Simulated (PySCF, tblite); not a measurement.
# C7H7F3: diradical character

What do calculations give for the diradical character of C7H7F3 (`C=C1CC(F)/C1=C/C(F)F`)?

Computed with tblite 0.8.0 and PySCF 2.14.0 and routines of our own; the level stands in each step. Atoms count from 0.

### Step 1. The starting structure

17 atoms, charge 0, high-spin multiplicity 1; geometry from: distance geometry.

### Step 2. Geometry optimisation with GFN2-xTB, multiplicity 1

What the job is given:

```
{"job": {"kind": "relax", "method": "GFN2-xTB"}, "charge": 0, "multiplicity": 1}
C     -0.282600     1.978100    -0.046100
C     -0.626000     0.706500     0.084700
C     -1.852900     0.030800     0.640200
C     -1.490700    -1.123100    -0.301200
F     -1.659700    -2.378100     0.211400
C     -0.087900    -0.617700    -0.195300
C      1.142500    -1.114400    -0.300600
C      2.301800    -0.172800    -0.101800
F      2.545300     0.558400    -1.250100
F      2.134200     0.622500     1.016100
H      0.649500     2.312200    -0.472200
H     -0.973100     2.728500     0.292300
H     -2.805900     0.529300     0.425300
H     -1.639300    -0.191500     1.718700
H     -1.872700    -0.921100    -1.318900
H      1.304200    -2.165100    -0.522800
H      3.213300    -0.782600     0.120300
```

Started as:

```bash
$ OMP_NUM_THREADS=1 python exch_run.py task.json out
```

One launch serves the whole session: the jobs run in the order shown.

Standard output:

```text
step      E/eV     max force
  0    -888.89834    2.538
  1    -889.14918    1.843
  2    -889.29440    1.146
  3    -889.38621    0.716
  4    -889.41704    0.460
  5    -889.43497    0.506
  6    -889.45009    0.414
  7    -889.46031    0.224
  8    -889.46702    0.201
  9    -889.47298    0.180
 10    -889.47994    0.263
 11    -889.48741    0.252
 12    -889.49341    0.221
 13    -889.49824    0.185
 14    -889.50353    0.177
 15    -889.51010    0.227
 16    -889.51611    0.201
 17    -889.52011    0.184
 18    -889.52279    0.177
 19    -889.52537    0.151
 20    -889.52837    0.140
 21    -889.53141    0.145
 22    -889.53428    0.141
 23    -889.53725    0.134
 24    -889.54054    0.131
 25    -889.54362    0.122
 26    -889.54605    0.098
 27    -889.54801    0.096
 28    -889.54995    0.104
 29    -889.55221    0.119
 30    -889.55479    0.124
 31    -889.55736    0.115
 32    -889.55977    0.102
 33    -889.56207    0.104
 34    -889.56427    0.093
 35    -889.56607    0.089
 36    -889.56725    0.077
 37    -889.56811    0.077
 38    -889.56898    0.079
 39    -889.57004    0.097
 40    -889.57126    0.092
 41    -889.57248    0.088
 42    -889.57365    0.083
 43    -889.57486    0.085
 44    -889.57605    0.098
 45    -889.57712    0.069
 46    -889.57808    0.090
 47    -889.57906    0.087
 48    -889.58032    0.154
 49    -889.58200    0.141
 50    -889.58418    0.080
 51    -889.58485    0.073
 52    -889.58561    0.053
 53    -889.58624    0.060
 54    -889.58715    0.070
 55    -889.58805    0.077
 56    -889.58881    0.058
 57    -889.58934    0.049
 58    -889.58975    0.054
 59    -889.59013    0.047
 60    -889.59051    0.041
 61    -889.59067    0.032
 62    -889.59081    0.027
 63    -889.59090    0.022
 64    -889.59102    0.026
 65    -889.59112    0.027
 66    -889.59119    0.016
```

Step by step: (not every step is listed)

| step | energy from step 0 (eV) | largest force (eV/Å) |
| --- | --- | --- |
| 0 | 0.0000 | 2.5380 |
| 1 | -0.2508 | 1.8429 |
| 2 | -0.3961 | 1.1463 |
| 3 | -0.4879 | 0.7157 |
| 4 | -0.5187 | 0.4596 |
| 5 | -0.5366 | 0.5057 |
| 6 | -0.5518 | 0.4142 |
| 7 | -0.5620 | 0.2241 |
| 8 | -0.5687 | 0.2015 |
| 13 | -0.5999 | 0.1852 |
| 18 | -0.6245 | 0.1775 |
| 23 | -0.6389 | 0.1337 |
| 28 | -0.6516 | 0.1044 |
| 33 | -0.6637 | 0.1040 |
| 38 | -0.6706 | 0.0787 |
| 43 | -0.6765 | 0.0854 |
| 48 | -0.6820 | 0.1539 |
| 53 | -0.6879 | 0.0597 |
| 58 | -0.6914 | 0.0540 |
| 61 | -0.6923 | 0.0322 |
| 62 | -0.6925 | 0.0274 |
| 63 | -0.6926 | 0.0225 |
| 64 | -0.6927 | 0.0264 |
| 65 | -0.6928 | 0.0269 |
| 66 | -0.6929 | 0.0159 |

Distances of close pairs at the start and the end, largest changes first:

| bond | before (Å) | after (Å) | change (Å) |
| --- | --- | --- | --- |
| C2–H13 | 1.122 | 1.089 | -0.033 |
| C7–F9 | 1.382 | 1.359 | -0.023 |
| C7–F8 | 1.383 | 1.363 | -0.020 |
| C7–H16 | 1.119 | 1.101 | -0.018 |
| C3–C5 | 1.495 | 1.513 | +0.018 |
| C3–H14 | 1.106 | 1.095 | -0.011 |
| C2–H12 | 1.097 | 1.088 | -0.009 |
| C2–C3 | 1.533 | 1.541 | +0.008 |

The final coordinates are the input of the step that follows.

### Step 3. Relaxing the molecule at PBE0-D3(BJ)/def2-SVP, multiplicity 1

What the job is given:

```
{"job": {"kind": "geom", "xc": "PBE0", "basis": "def2-SVP", "d3": "d3bj", "grid": 1, "mult": 1}, "charge": 0, "multiplicity": 1}
C     -0.237337     2.007260     0.217625
C     -0.673570     0.759367     0.170736
C     -2.024223     0.117771     0.401812
C     -1.434129    -1.195327    -0.146814
F     -1.545056    -2.291303     0.670810
C     -0.074575    -0.532594    -0.169715
C      1.143142    -1.039955    -0.332179
C      2.397755    -0.222755    -0.257657
F      2.454602     0.693156    -1.265824
F      2.468648     0.499230     0.891208
H      0.780516     2.264547    -0.012474
H     -0.895030     2.815875     0.488386
H     -2.861270     0.533466    -0.154852
H     -2.288916     0.041089     1.455334
H     -1.807869    -1.497179    -1.130393
H      1.273016    -2.093685    -0.525802
H      3.310299    -0.835002    -0.320020
```

Standard output:

```text
step   0  E = -569.39142376  max force = 0.012333
step   1  E = -569.39294166  max force = 0.003200
step   2  E = -569.39293403  max force = 0.002314
step   3  E = -569.39309589  max force = 0.001340
step   4  E = -569.39322403  max force = 0.001225
step   5  E = -569.39340574  max force = 0.001558
step   6  E = -569.39358582  max force = 0.001972
step   7  E = -569.39365559  max force = 0.001851
step   8  E = -569.39368537  max force = 0.000770
step   9  E = -569.39370952  max force = 0.000568
step  10  E = -569.39372707  max force = 0.001185
step  11  E = -569.39374553  max force = 0.001138
step  12  E = -569.39376034  max force = 0.001113
step  13  E = -569.39377276  max force = 0.001214
step  14  E = -569.39379811  max force = 0.001083
step  15  E = -569.39381525  max force = 0.000764
step  16  E = -569.39381816  max force = 0.000261
optimisation converged
```

Run time: 8.5 min. Hardware: 1 thread of Intel Xeon at 2.70GHz, shared host; peak memory 0.67 GiB.

Along the way:

| step | energy from step 0 (eV) | largest force component (eV/Å) |
| --- | --- | --- |
| 0 | 0.0000 | 0.6342 |
| 1 | -0.0413 | 0.1646 |
| 2 | -0.0411 | 0.1190 |
| 3 | -0.0455 | 0.0689 |
| 4 | -0.0490 | 0.0630 |
| 5 | -0.0539 | 0.0801 |
| 6 | -0.0588 | 0.1014 |
| 7 | -0.0607 | 0.0952 |
| 8 | -0.0615 | 0.0396 |
| 9 | -0.0622 | 0.0292 |
| 10 | -0.0627 | 0.0609 |
| 11 | -0.0632 | 0.0585 |
| 12 | -0.0636 | 0.0572 |
| 13 | -0.0639 | 0.0624 |
| 14 | -0.0646 | 0.0557 |
| 15 | -0.0651 | 0.0393 |
| 16 | -0.0652 | 0.0134 |

Distances of close pairs at the start and the end, largest changes first:

| bond | before (Å) | after (Å) | change (Å) |
| --- | --- | --- | --- |
| C0–H10 | 1.075 | 1.091 | +0.016 |
| C0–H11 | 1.077 | 1.093 | +0.016 |
| C6–H15 | 1.079 | 1.094 | +0.015 |
| C2–H13 | 1.089 | 1.102 | +0.013 |
| C0–C1 | 1.323 | 1.335 | +0.012 |
| C1–C5 | 1.464 | 1.476 | +0.012 |
| C2–H12 | 1.088 | 1.100 | +0.012 |
| C3–F4 | 1.372 | 1.361 | -0.011 |

The next job starts from the end point, and lists it.

| at the end point | value |
| --- | --- |
| point group (found at 0.08 Å tolerance) | C1 |
| dipole moment (D) | n/a |

### Step 4. Relaxing the molecule at PBE0-D3(BJ)/def2-SVP, multiplicity 3

What the job is given:

```
{"job": {"kind": "geom", "xc": "PBE0", "basis": "def2-SVP", "d3": "d3bj", "grid": 1, "mult": 3, "from_first": true}, "charge": 0, "multiplicity": 3}
C     -0.243078     2.071144    -0.090292
C     -0.666940     0.811681     0.035955
C     -2.004154     0.174049     0.374006
C     -1.454993    -1.132619    -0.234144
F     -1.634023    -2.281561     0.473660
C     -0.072964    -0.517731    -0.205570
C      1.138775    -1.083156    -0.198839
C      2.414608    -0.329957     0.005069
F      2.484097     0.755524    -0.809818
F      2.510106     0.127708     1.275830
H      0.780551     2.287119    -0.399759
H     -0.914698     2.909505     0.111756
H     -2.918189     0.601071    -0.063308
H     -2.134764     0.052708     1.461228
H     -1.812840    -1.296876    -1.265818
H      1.212863    -2.170686    -0.291027
H      3.301645    -0.953963    -0.198750
```

Standard output:

```text
step   0  E = -569.28740797  max force = 0.149481
step   1  E = -569.31268437  max force = 0.016277
step   2  E = -569.31435123  max force = 0.006053
step   3  E = -569.31525993  max force = 0.010345
step   4  E = -569.31551867  max force = 0.007523
step   5  E = -569.31574561  max force = 0.003689
step   6  E = -569.31594530  max force = 0.001239
step   7  E = -569.31598548  max force = 0.000824
step   8  E = -569.31600851  max force = 0.000785
step   9  E = -569.31602797  max force = 0.000554
step  10  E = -569.31604603  max force = 0.000488
step  11  E = -569.31607570  max force = 0.001325
step  12  E = -569.31600545  max force = 0.006326
step  13  E = -569.31621371  max force = 0.003040
step  14  E = -569.31634231  max force = 0.003004
step  15  E = -569.31695928  max force = 0.002156
step  16  E = -569.31719564  max force = 0.003337
step  17  E = -569.31813335  max force = 0.014769
step  18  E = -569.31937320  max force = 0.016665
step  19  E = -569.32087415  max force = 0.009025
step  20  E = -569.32113019  max force = 0.011984
step  21  E = -569.32220238  max force = 0.001597
step  22  E = -569.32235142  max force = 0.001152
step  23  E = -569.32243263  max force = 0.001338
step  24  E = -569.32245522  max force = 0.000793
step  25  E = -569.32247053  max force = 0.001245
step  26  E = -569.32248167  max force = 0.000921
step  27  E = -569.32249282  max force = 0.000847
step  28  E = -569.32250038  max force = 0.000752
step  29  E = -569.32251045  max force = 0.000666
step  30  E = -569.32251813  max force = 0.000477
step  31  E = -569.32252067  max force = 0.000180
optimisation converged
```

It took 19 min on 1 thread of Intel Xeon at 2.70GHz, shared host; peak memory 0.76 GiB.

Step by step: (the energy doesn't fall at every step)

| step | energy from step 0 (eV) | largest force component (eV/Å) |
| --- | --- | --- |
| 0 | 0.0000 | 7.6866 |
| 1 | -0.6878 | 0.8370 |
| 2 | -0.7332 | 0.3113 |
| 3 | -0.7579 | 0.5320 |
| 4 | -0.7649 | 0.3868 |
| 5 | -0.7711 | 0.1897 |
| 6 | -0.7765 | 0.0637 |
| 7 | -0.7776 | 0.0424 |
| 8 | -0.7783 | 0.0404 |
| 9 | -0.7788 | 0.0285 |
| 10 | -0.7793 | 0.0251 |
| 11 | -0.7801 | 0.0681 |
| 12 | -0.7782 | 0.3253 |
| 13 | -0.7838 | 0.1563 |
| 14 | -0.7873 | 0.1545 |
| 15 | -0.8041 | 0.1109 |
| 16 | -0.8106 | 0.1716 |
| 17 | -0.8361 | 0.7595 |
| 18 | -0.8698 | 0.8569 |
| 19 | -0.9107 | 0.4641 |
| 20 | -0.9176 | 0.6162 |
| 21 | -0.9468 | 0.0821 |
| 22 | -0.9509 | 0.0592 |
| 23 | -0.9531 | 0.0688 |
| 24 | -0.9537 | 0.0408 |
| 25 | -0.9541 | 0.0640 |
| 26 | -0.9544 | 0.0474 |
| 27 | -0.9547 | 0.0436 |
| 28 | -0.9549 | 0.0387 |
| 29 | -0.9552 | 0.0342 |
| 30 | -0.9554 | 0.0245 |
| 31 | -0.9555 | 0.0093 |

Close pairs (by a distance rule), those that changed most:

| bond | before (Å) | after (Å) | change (Å) |
| --- | --- | --- | --- |
| C5–C6 | 1.337 | 1.447 | +0.110 |
| C1–C5 | 1.476 | 1.405 | -0.071 |
| C0–C1 | 1.335 | 1.375 | +0.040 |
| C7–F9 | 1.354 | 1.364 | +0.010 |
| C6–C7 | 1.496 | 1.487 | -0.008 |
| C3–F4 | 1.361 | 1.368 | +0.007 |
| C7–F8 | 1.359 | 1.354 | -0.006 |
| C2–C3 | 1.542 | 1.546 | +0.004 |

The end geometry:

```
C    -0.53013    2.03242    0.63324
C    -0.81395    0.70961    0.38651
C    -2.08544   -0.05332    0.05373
C    -1.16971   -1.26220   -0.24833
F    -1.44779   -2.41275    0.43787
C    -0.01206   -0.43674    0.25980
C     1.40134   -0.70881    0.40989
C     2.36841   -0.25970   -0.62678
F     1.87656   -0.48894   -1.86682
F     2.57158    1.08561   -0.52542
H     0.50332    2.34792    0.79272
H    -1.31661    2.78964    0.64936
H    -2.69860    0.32525   -0.77814
H    -2.72624   -0.24967    0.92615
H    -1.08830   -1.51574   -1.32063
H     1.80138   -1.12596    1.34034
H     3.35224   -0.75264   -0.54331
```

| at the end point | value |
| --- | --- |
| point group (found at 0.08 Å tolerance) | C1 |
| dipole moment (D) | n/a |
| ⟨S²⟩ | 2.039 |

### Step 5. Diradical character (C7H7F3 (triplet)): CASSCF and SC-NEVPT2/def2-SVP (2,2), geometry of multiplicity 1

Settings changed since step 4:

```diff
@@ -1,2 +1,2 @@
-{"job": {"kind": "geom", "xc": "PBE0", "basis": "def2-SVP", "d3": "d3bj", "grid": 1, "mult": 3, "from_first": true}, "charge": 0, "multiplicity": 3}
+{"job": {"kind": "cas", "basis": "def2-SVP", "active": "natural", "max": 4}, "charge": 0, "high_spin_multiplicity": 3}
 C     -0.243078     2.071144    -0.090292
```

With the program's defaults for keys left out, this is: CASSCF and SC-NEVPT2/def2-SVP spin states, gas phase.

Standard output:

```text
start orbitals: natural orbitals of the high-spin HF determinant (converged)
active space: 2 electrons in 2 orbitals, 37 closed; orbitals optimised for multiplicities 3 1
macro   0  E = -566.8842575782  dE =  0.000e+00  |g| = 1.504e-01
macro   1  E = -566.8919208255  dE = -7.663e-03  |g| = 8.084e-02
macro   2  E = -566.8963352861  dE = -4.414e-03  |g| = 3.871e-02
macro   3  E = -566.8966440702  dE = -3.088e-04  |g| = 1.754e-02
macro   4  E = -566.8967143151  dE = -7.024e-05  |g| = 7.774e-03
macro   5  E = -566.8967210876  dE = -6.772e-06  |g| = 2.886e-03
macro   6  E = -566.8967223554  dE = -1.268e-06  |g| = 1.025e-03
macro   7  E = -566.8967225302  dE = -1.748e-07  |g| = 4.396e-04
macro   8  E = -566.8967227737  dE = -2.435e-07  |g| = 7.839e-04
macro   9  E = -566.8967236802  dE = -9.066e-07  |g| = 2.350e-03
macro  10  E = -566.8967387075  dE = -1.503e-05  |g| = 1.854e-02
macro  11  E = -566.8967926419  dE = -5.393e-05  |g| = 3.771e-02
macro  12  E = -566.8969541070  dE = -1.615e-04  |g| = 6.422e-02
macro  13  E = -566.8972690554  dE = -3.149e-04  |g| = 6.740e-02
macro  14  E = -566.8971789259  step rejected
macro  15  E = -566.8985283173  dE = -1.259e-03  |g| = 8.552e-02
macro  16  E = -566.9002580567  dE = -1.730e-03  |g| = 3.769e-02
macro  17  E = -566.9015500058  dE = -1.292e-03  |g| = 3.632e-02
macro  18  E = -566.9024184705  dE = -8.685e-04  |g| = 4.122e-02
macro  19  E = -566.9034147873  dE = -9.963e-04  |g| = 4.185e-02
macro  20  E = -566.9040125542  dE = -5.978e-04  |g| = 2.078e-02
macro  21  E = -566.9042006969  dE = -1.881e-04  |g| = 7.311e-03
macro  22  E = -566.9042178482  dE = -1.715e-05  |g| = 2.800e-03
macro  23  E = -566.9042218788  dE = -4.031e-06  |g| = 1.207e-03
macro  24  E = -566.9042222504  dE = -3.716e-07  |g| = 6.334e-04
macro  25  E = -566.9042223474  dE = -9.702e-08  |g| = 2.270e-04
CASSCF converged, mean energy = -566.9042223474
2S+1 = 3  root 0  E(CAS) = -566.83723281  E(NEVPT2) = -568.27680673  occupations 1.000 1.000
2S+1 = 1  root 0  E(CAS) = -566.97121189  E(NEVPT2) = -568.42003801  occupations 1.904 0.096
2S+1 = 1  root 1  E(CAS) = -566.62477216  E(NEVPT2) = -568.19865005  occupations 1.218 0.782
2S+1 = 1  root 2  E(CAS) = -566.46512596  E(NEVPT2) = -568.04474548  occupations 1.915 0.085
D(spin-spin) = -0.3327 cm-1, E/D = 0.066
D(spin-orbit) = 0.0000 cm-1, D(total) = -0.3327 cm-1, E/D = 0.066
```

It took 35 s on 1 thread of Intel Xeon at 2.70GHz, shared host; peak memory 0.62 GiB.

Key values:

| quantity | value |
| --- | --- |
| low less high spin (NEVPT2) | -89.9 kcal/mol |
| diradical index y0 | 0.10 |
| zero-field D | -0.333 cm⁻¹ |

Mulliken spin populations of the high-spin state:

C0 0.16; C1 0.01; C2 0.01; C3 0.01; F4 0.01; C5 0.80; C6 0.94; C7 0.03; F8 0.01; F9 0.01; H10 0.00; H11 0.00; H12 0.01; H13 0.00; H14 0.02; H15 0.01; H16 0.00

### Step 6. Diradical character (C7H7F3 (triplet)): TPSS/def2-SVP, geometry of multiplicity 1

Settings changed since step 5:

```diff
@@ -1,2 +1,2 @@
-{"job": {"kind": "cas", "basis": "def2-SVP", "active": "natural", "max": 4}, "charge": 0, "high_spin_multiplicity": 3}
+{"job": {"kind": "bs", "xc": "TPSS", "basis": "def2-SVP", "rks": true, "grid": 2}, "charge": 0, "high_spin_multiplicity": 3}
 C     -0.243078     2.071144    -0.090292
```

With the program's defaults for keys left out, this is: TPSS/def2-SVP high-spin, broken-symmetry and restricted single points, gas phase.

Standard output:

```text
high-spin state, multiplicity 3
final grid: 150872 points
cycle   1  E = -569.9381647209  dE = -4.793e-02  |g| = 1.745e-01  |ddm| = 1.254e+00
cycle   2  E = -569.9126052011  dE =  2.556e-02  |g| = 3.039e-01  |ddm| = 5.846e-01
cycle   3  E = -569.9473784218  dE = -3.477e-02  |g| = 8.589e-02  |ddm| = 4.148e-01
cycle   4  E = -569.9510596046  dE = -3.681e-03  |g| = 4.041e-02  |ddm| = 1.736e-01
cycle   5  E = -569.9520757849  dE = -1.016e-03  |g| = 5.669e-03  |ddm| = 5.632e-02
cycle   6  E = -569.9520934632  dE = -1.768e-05  |g| = 3.214e-03  |ddm| = 1.264e-02
cycle   7  E = -569.9520983432  dE = -4.880e-06  |g| = 1.717e-03  |ddm| = 5.796e-03
cycle   8  E = -569.9521000109  dE = -1.668e-06  |g| = 4.140e-04  |ddm| = 3.545e-03
cycle   9  E = -569.9521001796  dE = -1.687e-07  |g| = 1.892e-04  |ddm| = 1.380e-03
cycle  10  E = -569.9521002160  dE = -3.633e-08  |g| = 1.350e-04  |ddm| = 5.940e-04
cycle  11  E = -569.9521002382  dE = -2.225e-08  |g| = 9.096e-05  |ddm| = 5.688e-04
cycle  12  E = -569.9521002473  dE = -9.138e-09  |g| = 4.499e-05  |ddm| = 3.690e-04
converged SCF energy = -569.9521002473

broken-symmetry state, M_S = 0, start: spins of the second site flipped
final grid: 150872 points
cycle   1  E = -570.0478023803  dE = -9.960e-02  |g| = 6.815e-02  |ddm| = 1.165e+00
cycle   2  E = -570.0498285435  dE = -2.026e-03  |g| = 8.449e-02  |ddm| = 2.552e-01
cycle   3  E = -570.0535760532  dE = -3.748e-03  |g| = 3.832e-02  |ddm| = 1.426e-01
cycle   4  E = -570.0547965841  dE = -1.221e-03  |g| = 2.004e-02  |ddm| = 6.995e-02
cycle   5  E = -570.0554994197  dE = -7.028e-04  |g| = 1.085e-02  |ddm| = 6.212e-02
cycle   6  E = -570.0558750826  dE = -3.757e-04  |g| = 4.460e-03  |ddm| = 6.692e-02
cycle   7  E = -570.0559109745  dE = -3.589e-05  |g| = 3.264e-03  |ddm| = 2.212e-02
cycle   8  E = -570.0559167453  dE = -5.771e-06  |g| = 1.999e-03  |ddm| = 7.948e-03
cycle   9  E = -570.0559191255  dE = -2.380e-06  |g| = 5.613e-04  |ddm| = 3.127e-03
cycle  10  E = -570.0559192919  dE = -1.665e-07  |g| = 2.630e-04  |ddm| = 1.081e-03
cycle  11  E = -570.0559193238  dE = -3.181e-08  |g| = 1.009e-04  |ddm| = 4.592e-04
cycle  12  E = -570.0559193291  dE = -5.394e-09  |g| = 5.185e-05  |ddm| = 2.024e-04
converged SCF energy = -570.0559193291

<S^2> high spin = 2.0064, broken symmetry = 0.0000
E(HS) - E(BS) = 22785.65 cm-1
J_noodleman = -22785.65 cm-1
J_unprojected = -11392.83 cm-1
J_yamaguchi = -11356.50 cm-1

restricted closed-shell singlet
final grid: 150872 points
cycle   1  E = -570.0515399281  dE = -3.622e-04  |g| = 1.205e-01  |ddm| = 3.493e-01
cycle   2  E = -570.0337062459  dE =  1.783e-02  |g| = 2.699e-01  |ddm| = 4.981e-01
cycle   3  E = -570.0554187696  dE = -2.171e-02  |g| = 4.307e-02  |ddm| = 3.465e-01
cycle   4  E = -570.0559078987  dE = -4.891e-04  |g| = 6.473e-03  |ddm| = 5.536e-02
cycle   5  E = -570.0559173678  dE = -9.469e-06  |g| = 2.668e-03  |ddm| = 1.126e-02
cycle   6  E = -570.0559186026  dE = -1.235e-06  |g| = 1.610e-03  |ddm| = 4.605e-03
cycle   7  E = -570.0559192873  dE = -6.847e-07  |g| = 4.140e-04  |ddm| = 2.213e-03
cycle   8  E = -570.0559193303  dE = -4.303e-08  |g| = 5.009e-05  |ddm| = 5.692e-04
cycle   9  E = -570.0559193308  dE = -5.136e-10  |g| = 2.161e-05  |ddm| = 9.184e-05
converged SCF energy = -570.0559193308
```

Run time: 2.6 min. Hardware: 1 thread of Intel Xeon at 2.70GHz, shared host; peak memory 0.62 GiB.

The broken-symmetry state collapsed to a closed shell, so its J has no meaning.

From this job:

| quantity | value |
| --- | --- |
| closed shell less high spin | -65.1 kcal/mol |

### Step 7. Diradical character (C₇H₇F₃ (triplet)): CASSCF and SC-NEVPT2/6-311G** (2,2), geometry of multiplicity 1

Settings changed since step 6:

```diff
@@ -1,2 +1,2 @@
-{"job": {"kind": "bs", "xc": "TPSS", "basis": "def2-SVP", "rks": true, "grid": 2}, "charge": 0, "high_spin_multiplicity": 3}
+{"job": {"kind": "cas", "basis": "6-311G**", "active": "natural", "max": 4, "x2c": false}, "charge": 0, "high_spin_multiplicity": 3}
 C     -0.243078     2.071144    -0.090292
```

With the program's defaults for keys left out, this is: CASSCF and SC-NEVPT2/6-311G** spin states, gas phase.

Standard output:

```text
start orbitals: natural orbitals of the high-spin HF determinant (converged)
active space: 2 electrons in 2 orbitals, 37 closed; orbitals optimised for multiplicities 3 1
macro   0  E = -567.4650948379  dE =  0.000e+00  |g| = 1.511e-01
macro   1  E = -567.4727771848  dE = -7.682e-03  |g| = 8.093e-02
macro   2  E = -567.4771488296  dE = -4.372e-03  |g| = 4.043e-02
macro   3  E = -567.4774905928  dE = -3.418e-04  |g| = 1.930e-02
macro   4  E = -567.4775740415  dE = -8.345e-05  |g| = 8.312e-03
macro   5  E = -567.4775822544  dE = -8.213e-06  |g| = 3.341e-03
macro   6  E = -567.4775840480  dE = -1.794e-06  |g| = 1.215e-03
macro   7  E = -567.4775843525  dE = -3.045e-07  |g| = 6.035e-04
macro   8  E = -567.4775850757  dE = -7.232e-07  |g| = 1.552e-03
macro   9  E = -567.4775885945  dE = -3.519e-06  |g| = 5.918e-03
macro  10  E = -567.4755817776  step rejected
macro  11  E = -567.4776268746  dE = -3.828e-05  |g| = 5.904e-02
macro  12  E = -567.4776705598  dE = -4.369e-05  |g| = 9.840e-02
macro  13  E = -567.4744867499  step rejected
macro  14  E = -567.4777585487  dE = -8.799e-05  |g| = 1.458e-01
macro  15  E = -567.4782248204  dE = -4.663e-04  |g| = 1.730e-01
macro  16  E = -567.4787052832  dE = -4.805e-04  |g| = 1.684e-01
macro  17  E = -567.4832550747  dE = -4.550e-03  |g| = 7.514e-02
macro  18  E = -567.4845529278  dE = -1.298e-03  |g| = 2.511e-02
macro  19  E = -567.4848169046  dE = -2.640e-04  |g| = 1.549e-02
macro  20  E = -567.4850330146  dE = -2.161e-04  |g| = 1.135e-02
macro  21  E = -567.4850803254  dE = -4.731e-05  |g| = 7.574e-03
macro  22  E = -567.4851013059  dE = -2.098e-05  |g| = 2.216e-03
macro  23  E = -567.4851033222  dE = -2.016e-06  |g| = 1.220e-03
macro  24  E = -567.4851038027  dE = -4.805e-07  |g| = 5.339e-04
macro  25  E = -567.4851038732  dE = -7.043e-08  |g| = 2.910e-04
CASSCF converged, mean energy = -567.4851038732
2S+1 = 3  root 0  E(CAS) = -567.41850594  E(NEVPT2) = -568.96833712  occupations 1.000 1.000
2S+1 = 1  root 0  E(CAS) = -567.55170180  E(NEVPT2) = -569.11061473  occupations 1.904 0.096
2S+1 = 1  root 1  E(CAS) = -567.20656875  E(NEVPT2) = -568.89548102  occupations 1.221 0.779
2S+1 = 1  root 2  E(CAS) = -567.04704222  E(NEVPT2) = -568.74263669  occupations 1.915 0.085
D(spin-spin) = -0.3330 cm-1, E/D = 0.065
D(spin-orbit) = 0.0000 cm-1, D(total) = -0.3330 cm-1, E/D = 0.065
```

It took 59 s on 1 thread of Intel Xeon at 2.70GHz, shared host; peak memory 0.81 GiB.

From this job:

| quantity | value |
| --- | --- |
| low less high spin (NEVPT2) | -89.3 kcal/mol |
| diradical index y0 | 0.10 |
| zero-field D | -0.333 cm⁻¹ |

[end of part 1 of 2]
